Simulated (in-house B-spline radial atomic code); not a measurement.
# Ds⁴⁺: ionisation energy by several methods

An exercise on one series of results from a longer session: the logs are not shown, and one member is left open.

Program: in-house B-spline radial atomic code version 1. Level of theory: non-relativistic, several functionals, spin-polarised; spherical all-electron atom at the radial basis limit. These are calculated values, not measurements, unless marked.

### The atom as given

* element: darmstadtium (Z = 110)
* charge: +4
* electrons: 106
* configuration: [Rn] 5f14 6d5 7s1
* nucleus: point

Outer shells as boxes (Hund's rule):

[Rn] 5f14 6d5 7s1
```
[Rn] core
5f [↑↓][↑↓][↑↓][↑↓][↑↓][↑↓][↑↓]
6d [↑ ][↑ ][↑ ][↑ ][↑ ]
7s [↑ ]
```

Where spins are not typed, each open shell is filled with up spins first.

The configuration is taken from the isoelectronic series, and need not be the lowest at this charge.

Set-up of the first run:

Settings, as recorded:

```ini
Z = 110
electrons = 106.0
configuration = [Rn] 5f14 6d5 7s1
hamiltonian = nr
method = lda,
spin_polarised = True
```

Steps of the session up to this table: exchange-only LDA; BLYP, a GGA; r2SCAN, a meta-GGA; TPSS, a meta-GGA; Hartree-Fock.

One table of the session follows, with a row left open; its other results are not shown here.

```
           method  ΔSCF (eV)
exchange-only LDA     42.194
             BLYP     42.499
           r2SCAN     42.177
             TPSS     42.194
     Hartree-Fock          ?
```

**Question.** Estimate the row for Hartree-Fock.

The run gave: ΔSCF (eV): 40.777. In the column «ΔSCF (eV)» it is the lowest.

Limits of these values: Relativistic terms that a run leaves out are large in so heavy an atom.

Timing: 5 timed runs behind this needed 0.28 to 0.48 s of wall time each (median 0.45 s), on one thread (processor not recorded).
